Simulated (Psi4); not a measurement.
**OMP2/def2-TZVPP (core potential, density fitting for correlation) run of PbS (SMILES [S][Pb])**

Aim: the vertical ionisation energy of PbS at OMP2/def2-TZVPP (core potential, density fitting for correlation), from 2 runs. 

The calculation is run with Psi4 1.11.

1 further run of the same task is left out (it didn't finish).

**1. The structure to begin with**

The species is PbS (2 atoms), meant as a singlet with charge 0. As SMILES, `[S][Pb]`. Geometry: the measured bond length.

Bond lengths: S1–Pb2 2.287 Å.

**2. The energy at OMP2/def2-TZVPP (core potential, density fitting for correlation)**

Contents of input.in:

```
memory 1600 mb

molecule {
  S      0.000000     0.000000     0.000000
  Pb     0.000000     0.000000     2.286863
  symmetry c1
  no_reorient
  no_com
}

set basis def2-TZVPP
set puream true
set e_convergence 1e-09
set d_convergence 1e-08
set scf_type pk
set num_frozen_docc 9

result, w = energy('omp2', return_wfn=True)
```

Started as:

```
$ psi4 input.in input.out -n 1
```

input.out:

```text
Psi4 1.11 release

   => Loading Basis Set <=

    Name: DEF2-TZVPP
    Role: ORBITAL
    Keyword: BASIS

    !!!  WARNING: ECP capability is in beta. Please check occupations closely.  !!!

         ---------------------------------------------------------
                                   SCF
                              RHF Reference
                        1 Threads,   1525 MiB Core
         ---------------------------------------------------------

  ==> Geometry <==

    Molecular point group: c1
    Full point group: C_inf_v

    Geometry (in Angstrom), charge = 0, multiplicity = 1:

       Center              X                  Y                   Z               Mass
    ------------   -----------------  -----------------  -----------------  -----------------
         S            0.000000000000     0.000000000000     0.000000000000    31.972071174400
         PB           0.000000000000     0.000000000000     2.286863000000   207.976652500000

  Running in c1 symmetry.

  Rotational constants: A = ************  B =      0.01550  C =      0.01550 [cm^-1]
  Rotational constants: A = ************  B =    464.64613  C =    464.64613 [MHz]
  Nuclear repulsion =   81.452355543747046

  Charge       = 0
  Multiplicity = 1
  Electrons    = 38
  Nalpha       = 19
  Nbeta        = 19

  ==> Algorithm <==

  SCF Algorithm Type is PK.
  DIIS enabled.
  MOM disabled.
  Fractional occupation disabled.
  Guess Type is SAD.
  Energy threshold   = 1.00e-09
  Density threshold  = 1.00e-08
  Integral threshold = 1.00e-12

  ==> Primary Basis <==

  Basis Set: DEF2-TZVPP
    Blend: DEF2-TZVPP
    Number of shells: 30
    Number of basis functions: 92
    Number of Cartesian functions: 107
    Spherical Harmonics?: true
    Max angular momentum: 3

  Core potential: DEF2-TZVPP
    Number of shells: 4
    Number of ECP primitives: 18
    Number of ECP core electrons: 60
    Max angular momentum: 3

  ==> Integral Setup <==

  Using in-core PK algorithm.
   Calculation information:
      Number of atoms:                   2
      Number of AO shells:              30
      Number of primitives:             56
      Number of atomic orbitals:       107
      Number of basis functions:        92

      Integral cutoff                 1.00e-12
      Number of threads:                 1

  Performing in-core PK
  Using 18305562 doubles for integral storage.
  We computed 99970 shell quartets total.
  Whereas there are 108345 unique shell quartets.

  ==> DiskJK: Disk-Based J/K Matrices <==

    J tasked:                  Yes
    K tasked:                  Yes
    wK tasked:                  No
    Memory [MiB]:             1144
    Schwarz Cutoff:          1E-12

  Minimum eigenvalue in the overlap matrix is 4.4299091022E-03.
  Reciprocal condition number of the overlap matrix is 1.0917511872E-03.
    Using symmetric orthogonalization.

  ==> Pre-Iterations <==

  SCF Guess: Superposition of Atomic Densities via on-the-fly atomic UHF (no occupation information).

 WARNING: Atomic UHF is not converging! Try casting from a smaller basis or call Rob at CCMST.
   -------------------------
    Irrep   Nso     Nmo
   -------------------------
     A         92      92
   -------------------------
    Total      92      92
   -------------------------

  ==> Iterations <==

                        Total Energy        Delta E     RMS |[F,P]|

   @RHF iter SAD:  -587.78121449647426   -5.87781e+02   0.00000e+00
   @RHF iter   1:  -589.28186239808247   -1.50065e+00   5.45065e-03 DIIS/ADIIS
   @RHF iter   2:  -589.35308872800249   -7.12263e-02   3.96237e-03 DIIS/ADIIS
   @RHF iter   3:  -589.41276986301216   -5.96811e-02   7.47548e-04 DIIS/ADIIS
   @RHF iter   4:  -589.41507492986989   -2.30507e-03   1.60005e-04 DIIS/ADIIS
   @RHF iter   5:  -589.41528059630571   -2.05666e-04   5.04094e-05 DIIS
   @RHF iter   6:  -589.41529711818816   -1.65219e-05   1.22952e-05 DIIS
   @RHF iter   7:  -589.41529986642252   -2.74823e-06   6.17602e-06 DIIS
   @RHF iter   8:  -589.41530057332704   -7.06905e-07   2.10183e-06 DIIS
   @RHF iter   9:  -589.41530070610554   -1.32778e-07   7.43924e-07 DIIS
   @RHF iter  10:  -589.41530072283592   -1.67304e-08   1.42622e-07 DIIS
   @RHF iter  11:  -589.41530072320950   -3.73575e-10   5.51197e-08 DIIS
   @RHF iter  12:  -589.41530072328237   -7.28733e-11   3.31790e-08 DIIS
   @RHF iter  13:  -589.41530072331068   -2.83080e-11   1.48623e-08 DIIS
   @RHF iter  14:  -589.41530072331898   -8.29914e-12   5.05295e-09 DIIS
  Energy and wave function converged.

  ==> Post-Iterations <==

    Orbital Energies [Eh]
    ---------------------

    Doubly Occupied:

       1A    -91.907466     2A     -8.910820     3A     -6.591242
       4A     -6.590376     5A     -6.590376     6A     -6.209061
       7A     -3.895600     8A     -3.895600     9A     -3.885425
      10A     -1.119803    11A     -1.117963    12A     -1.117963
      13A     -1.108176    14A     -1.108176    15A     -0.863229
      16A     -0.585555    17A     -0.344335    18A     -0.334451
      19A     -0.334451

    Virtual:

      20A      0.002799    21A      0.002799    22A      0.090705
      23A      0.164654    24A      0.164654    25A      0.234586
      26A      0.269953    27A      0.269953    28A      0.286280
      29A      0.326605    30A      0.326605    31A      0.327984
      32A      0.478579    33A      0.478579    34A      0.498610
      35A      0.582883    36A      0.582883    37A      0.648169
      38A      0.648169    39A      0.664389    40A      0.819797
      41A      0.819797    42A      0.863851    43A      0.863851
      44A      0.868793    45A      0.868793    46A      0.939327
      47A      1.058868    48A      1.058868    49A      1.059557
      50A      1.099881    51A      1.143118    52A      1.143118
      53A      1.188261    54A      1.188261    55A      1.445982
      56A      1.817012    57A      1.817012    58A      1.876111
      59A      1.876111    60A      1.916483    61A      1.994734
      62A      1.994734    63A      2.007102    64A      2.007102
      65A      2.133207    66A      2.170997    67A      2.170997
      68A      2.271634    69A      2.271634    70A      2.333840
      71A      2.333840    72A      2.397758    73A      2.397758
      74A      2.505481    75A      2.536646    76A      2.536647
      77A      2.749448    78A      3.503594    79A      7.278138
      80A      7.278138    81A      7.351743    82A      7.351743
      83A      7.392059    84A      9.598538    85A      9.598538
      86A      9.888734    87A     19.105407    88A     35.791719
      89A     36.097120    90A     36.097120    91A     36.444748
      92A    125.230728

    Final Occupation by Irrep:
              A
    DOCC [    19 ]
    NA   [    19 ]
    NB   [    19 ]

  @RHF Final Energy:  -589.41530072331898

   => Energetics <=

    Nuclear Repulsion Energy =             81.4523555437470463
    One-Electron Energy =               -1048.7151721822865511
    Two-Electron Energy =                 377.8475159152206402
    Total Energy =                       -589.4153007233189783

Computation Completed

Properties will be evaluated at   0.000000,   0.000000,   0.000000 [a0]

Properties computed using the SCF density matrix

 Multipole Moments:

 ------------------------------------------------------------------------------------
     Multipole            Electronic (a.u.)      Nuclear  (a.u.)        Total (a.u.)
 ------------------------------------------------------------------------------------

 L = 1.  Multiply by 2.5417464519 to convert [e a0] to [Debye]
 Dipole X            :          0.0000000            0.0000000            0.0000000
 Dipole Y            :         -0.0000001            0.0000000           -0.0000001
 Dipole Z            :        -93.0850469           95.0739846            1.9889378
 Magnitude           :                                                    1.9889378

 ------------------------------------------------------------------------------------

	total time  =          5 seconds =       0.08 minutes
  Constructing Basis Sets for DFOCC...

   => Loading Basis Set <=

    Name: (DEF2-TZVPP AUX)
    Role: JKFIT
    Keyword: DF_BASIS_SCF

   => Loading Basis Set <=

    Name: (DEF2-TZVPP AUX)
    Role: RIFIT
    Keyword: DF_BASIS_CC

  Module DFOCC Options:
  ----------------------------------------------------------------------------
  ACTIVE                        => (empty)
  BASIS_RELATIVISTIC            => (empty)
  BENCH                         => (empty)
  CC_DIIS_MAX_VECS              => (empty)
  CC_DIIS_MIN_VECS              => (empty)
  CC_LAMBDA                     => (empty)
  CC_MAXITER                    => (empty)
  CC_TYPE                       => (empty)
  CHOLESKY                      => FALSE           !
  CHOLESKY_TOLERANCE            => (empty)
  CI_TYPE                       => (empty)
  COMPUT_S2                     => (empty)
  CUBEPROP_BASIS_FUNCTIONS      => (empty)
  CUBEPROP_FILEPATH             => (empty)
  CUBEPROP_ISOCONTOUR_THRESHOLD => (empty)
  CUBEPROP_ORBITALS             => (empty)
  CUBEPROP_TASKS                => (empty)
  CUBIC_BASIS_TOLERANCE         => (empty)
  CUBIC_BLOCK_MAX_POINTS        => (empty)
  CUBIC_GRID_OVERAGE            => (empty)
  CUBIC_GRID_SPACING            => (empty)
  CUTOFF                        => (empty)
  DDX                           => (empty)
  DEBUG                         => (empty)
  DERTYPE                       => (empty)
  DF_BASIS_CC                   => (empty)
  DIE_IF_NOT_CONVERGED          => (empty)
  DKH_ORDER                     => (empty)
  DOCC                          => (empty)
  DO_DIIS                       => (empty)
  DO_LEVEL_SHIFT                => (empty)
  DO_SCS                        => FALSE           !
  DO_SOS                        => FALSE           !
  E3_SCALE                      => (empty)
  EKT_IP                        => (empty)
  EXTERNAL_POTENTIAL_SYMMETRY   => (empty)
  E_CONVERGENCE                 => 1e-09           !
  FREEZE_CORE                   => (empty)
  FREEZE_CORE_POLICY            => (empty)
  FROZEN_DOCC                   => (empty)
  FROZEN_UOCC                   => (empty)
  HESS_TYPE                     => (empty)
  INTEGRAL_CUTOFF               => (empty)
  INTEGRAL_PACKAGE              => (empty)
  LEVEL_SHIFT                   => (empty)
  LINEQ_SOLVER                  => (empty)
  LITERAL_CFOUR                 => (empty)
  LS_THC_BASIS_TOLERANCE        => (empty)
  LS_THC_DF                     => (empty)
  LS_THC_PRUNING_SCHEME         => (empty)
  LS_THC_RADIAL_POINTS          => (empty)
  LS_THC_SPHERICAL_POINTS       => (empty)
  LS_THC_S_EPSILON              => (empty)
  LS_THC_WEIGHTS_TOLERANCE      => (empty)
  MAT_NUM_COLUMN_PRINT          => (empty)
  MAX_MOGRAD_CONVERGENCE        => (empty)
  MAX_RADIAL_MOMENT             => (empty)
  MBIS_D_CONVERGENCE            => (empty)
  MBIS_MAXITER                  => (empty)
  MBIS_PRUNING_SCHEME           => (empty)
  MBIS_RADIAL_POINTS            => (empty)
  MBIS_SPHERICAL_POINTS         => (empty)
  MOLDEN_WITH_VIRTUAL           => (empty)
  MOLDEN_WRITE                  => (empty)
  MO_DIIS_NUM_VECS              => (empty)
  MO_MAXITER                    => (empty)
  MO_STEP_MAX                   => (empty)
  MP2_AMP_TYPE                  => (empty)
  MP2_OS_SCALE                  => (empty)
  MP2_SOS_SCALE                 => (empty)
  MP2_SOS_SCALE2                => (empty)
  MP2_SS_SCALE                  => (empty)
  MP2_TYPE                      => (empty)
  MP_TYPE                       => (empty)
  NAT_ORBS                      => FALSE           !
  NUM_FROZEN_DOCC               => 9               !
  NUM_FROZEN_UOCC               => (empty)
  NUM_GPUS                      => (empty)
  OCC_ORBS_PRINT                => (empty)
  OEPROP                        => (empty)
  OO_SCALE                      => (empty)
  OPT_METHOD                    => (empty)
  ORBITAL_OPTIMIZER_PACKAGE     => (empty)
  ORB_OPT                       => TRUE            !
  ORB_RESP_SOLVER               => (empty)
  ORTH_TYPE                     => (empty)
  PARENT_SYMMETRY               => (empty)
  PCG_BETA_TYPE                 => (empty)
  PCG_CONVERGENCE               => (empty)
  PCG_MAXITER                   => (empty)
  PCM                           => (empty)
  PE                            => (empty)
  PPL_TYPE                      => (empty)
  PRINT                         => (empty)
  PRINT_NOONS                   => (empty)
  PROPERTIES                    => (empty)
  PROPERTIES_ORIGIN             => (empty)
  PUREAM                        => TRUE            !
  QCHF                          => (empty)
  QC_MODULE                     => (empty)
  RAS1                          => (empty)
  RAS2                          => (empty)
  RAS3                          => (empty)
  RAS4                          => (empty)
  READ_SCF_3INDEX               => (empty)
  REGULARIZATION                => (empty)
  REG_PARAM                     => (empty)
  RELATIVISTIC                  => (empty)
  REMP_A                        => (empty)
  RESTRICTED_DOCC               => (empty)
  RESTRICTED_UOCC               => (empty)
  RMS_MOGRAD_CONVERGENCE        => (empty)
  R_CONVERGENCE                 => (empty)
  SCF_TYPE                      => PK              !
  SCREENING                     => (empty)
  SCS_TYPE                      => (empty)
  SOCC                          => (empty)
  SOS_TYPE                      => (empty)
  TRIPLES_IABC_TYPE             => (empty)
  WFN                           => (empty)
  WFN_TYPE                      => DF-OMP2         !
  WRITER_FILE_LABEL             => (empty)
  ZORA_BASIS_TOLERANCE          => (empty)
  ZORA_NR_DEBUG                 => (empty)
  ZORA_PRUNING_SCHEME           => (empty)
  ZORA_RADIAL_POINTS            => (empty)
  ZORA_SPHERICAL_POINTS         => (empty)

	Warning: cc_lambda option is changed to TRUE
	For this residual convergence, default PCG convergence is:     1.00e-07
	For this energy convergence, default RMS orbital gradient is:     3.16e-07
	For this energy convergence, default MAX orbital gradient is:     2.00e-06

 ==============================================================================
 ==============================================================================
 ==============================================================================

                      DF-OMP2 (DF-OO-MP2)

 ==============================================================================
 ==============================================================================
 ==============================================================================

	MO Hessian type is changed to 'HF'
	MO spaces...

	 FC   OCC   VIR   FV
	----------------------
	  9   10    73    0
	Number of basis functions in the DF-HF basis: 379
	Number of basis functions in the DF-CC basis: 307

	Minimum required memory for amplitudes:     12.20 MB

	Computing DF-MP2 energy using SCF MOs (Canonical DF-MP2)...
	=======================================================================
	Nuclear Repulsion Energy (a.u.)    :    81.45235554374705
	DF-HF Energy (a.u.)                :  -589.41530072331898
	REF Energy (a.u.)                  :  -589.41530072331898
	DF-MP2 Correlation Energy (a.u.)   :    -0.56316448806025
	DF-MP2 Total Energy (a.u.)         :  -589.97846521137922
	=======================================================================

	Number of independent-pairs: 1477

 ==============================================================================
 ================ Performing DF-OMP2 iterations... ============================
 ==============================================================================
	            Minimizing DF-MP2-L Functional
	            ------------------------------
 Iter       E_total           DE           RMS MO Grad      MAX MO Grad      RMS T2
 ----    ---------------    ----------     -----------      -----------     ----------
	successfully fired up coupled DIIS...
   1     -589.9934705563     -1.50e-02       9.84e-04         1.61e-02        6.29e-05
   2     -589.9948590969     -1.39e-03       5.70e-04         1.15e-02        1.09e-05
   3     -589.9954562058     -5.97e-04       3.70e-04         7.41e-03        1.88e-06
   4     -589.9958526646     -3.96e-04       1.66e-04         3.97e-03        3.25e-06
   5     -589.9959280258     -7.54e-05       1.11e-04         3.31e-03        3.65e-07
   6     -589.9959563142     -2.83e-05       9.47e-05         2.75e-03        2.08e-07
   7     -589.9960100415     -5.37e-05       5.43e-05         1.35e-03        2.99e-07
   8     -589.9960305415     -2.05e-05       2.96e-05         7.69e-04        1.02e-07
   9     -589.9960343767     -3.84e-06       1.96e-05         5.73e-04        8.12e-08
  10     -589.9960359827     -1.61e-06       1.47e-05         4.37e-04        3.60e-08
  11     -589.9960366723     -6.90e-07       1.24e-05         3.62e-04        3.01e-08
  12     -589.9960378589     -1.19e-06       7.32e-06         1.80e-04        2.51e-08
  13     -589.9960381413     -2.82e-07       5.23e-06         1.10e-04        1.61e-08
  14     -589.9960382940     -1.53e-07       3.33e-06         7.23e-05        8.71e-09
  15     -589.9960383504     -5.64e-08       2.07e-06         4.56e-05        6.48e-09
  16     -589.9960383620     -1.16e-08       1.72e-06         4.01e-05        3.48e-09
  17     -589.9960383742     -1.22e-08       1.27e-06         3.04e-05        2.44e-09
  18     -589.9960383845     -1.03e-08       7.64e-07         1.92e-05        3.83e-09
  19     -589.9960383873     -2.88e-09       5.07e-07         1.40e-05        1.18e-09
  20     -589.9960383887     -1.35e-09       3.31e-07         9.61e-06        7.39e-10
  21     -589.9960383892     -5.42e-10       2.24e-07         6.83e-06        6.04e-10
  22     -589.9960383895     -2.55e-10       1.56e-07         4.63e-06        8.11e-10
  23     -589.9960383896     -7.86e-11       1.28e-07         3.71e-06        2.58e-10
  24     -589.9960383896     -7.98e-11       8.95e-08         2.70e-06        6.80e-10
  25     -589.9960383897     -4.17e-11       6.14e-08         1.74e-06        3.52e-10
  26     -589.9960383897     -2.81e-11       2.95e-08         4.74e-07        2.80e-10
  27     -589.9960383897     -1.59e-12       2.25e-08         4.45e-07        5.45e-11

 ==============================================================================
 ======================== DF-OMP2 ITERATIONS ARE CONVERGED ====================
 ==============================================================================

	Computing MP2 energy using optimized MOs...
	=======================================================================
	Nuclear Repulsion Energy (a.u.)    :    81.45235554374705
	DF-HF Energy (a.u.)                :  -589.41530072331898
	REF Energy (a.u.)                  :  -589.39925707811813
	DF-MP2 Correlation Energy (a.u.)   :    -0.58073766645430
	DF-MP2 Total Energy (a.u.)         :  -589.99603838977328
	=======================================================================

	=======================================================================
	================ DF-OMP2 FINAL RESULTS ================================
	=======================================================================
	Nuclear Repulsion Energy (a.u.)    :    81.45235554374705
	DF-HF Energy (a.u.)                :  -589.41530072331898
	REF Energy (a.u.)                  :  -589.39925707811813
	DF-OMP2 Correlation Energy (a.u.)  :    -0.58073766639279
	Edfomp2 - Eref (a.u.)              :    -0.59678131159365
	DF-OMP2 Total Energy (a.u.)        :  -589.99603838971177
	=======================================================================

	total time  =         49 seconds =       0.82 minutes

    Psi4 run time: 0:00:54.13
```

Run time: 57 s. Hardware: 1 thread of Intel Xeon at 2.50GHz (Skylake/Cascade Lake), shared host; peak memory 0.34 GiB.

(Continued in part 2 of 2.)
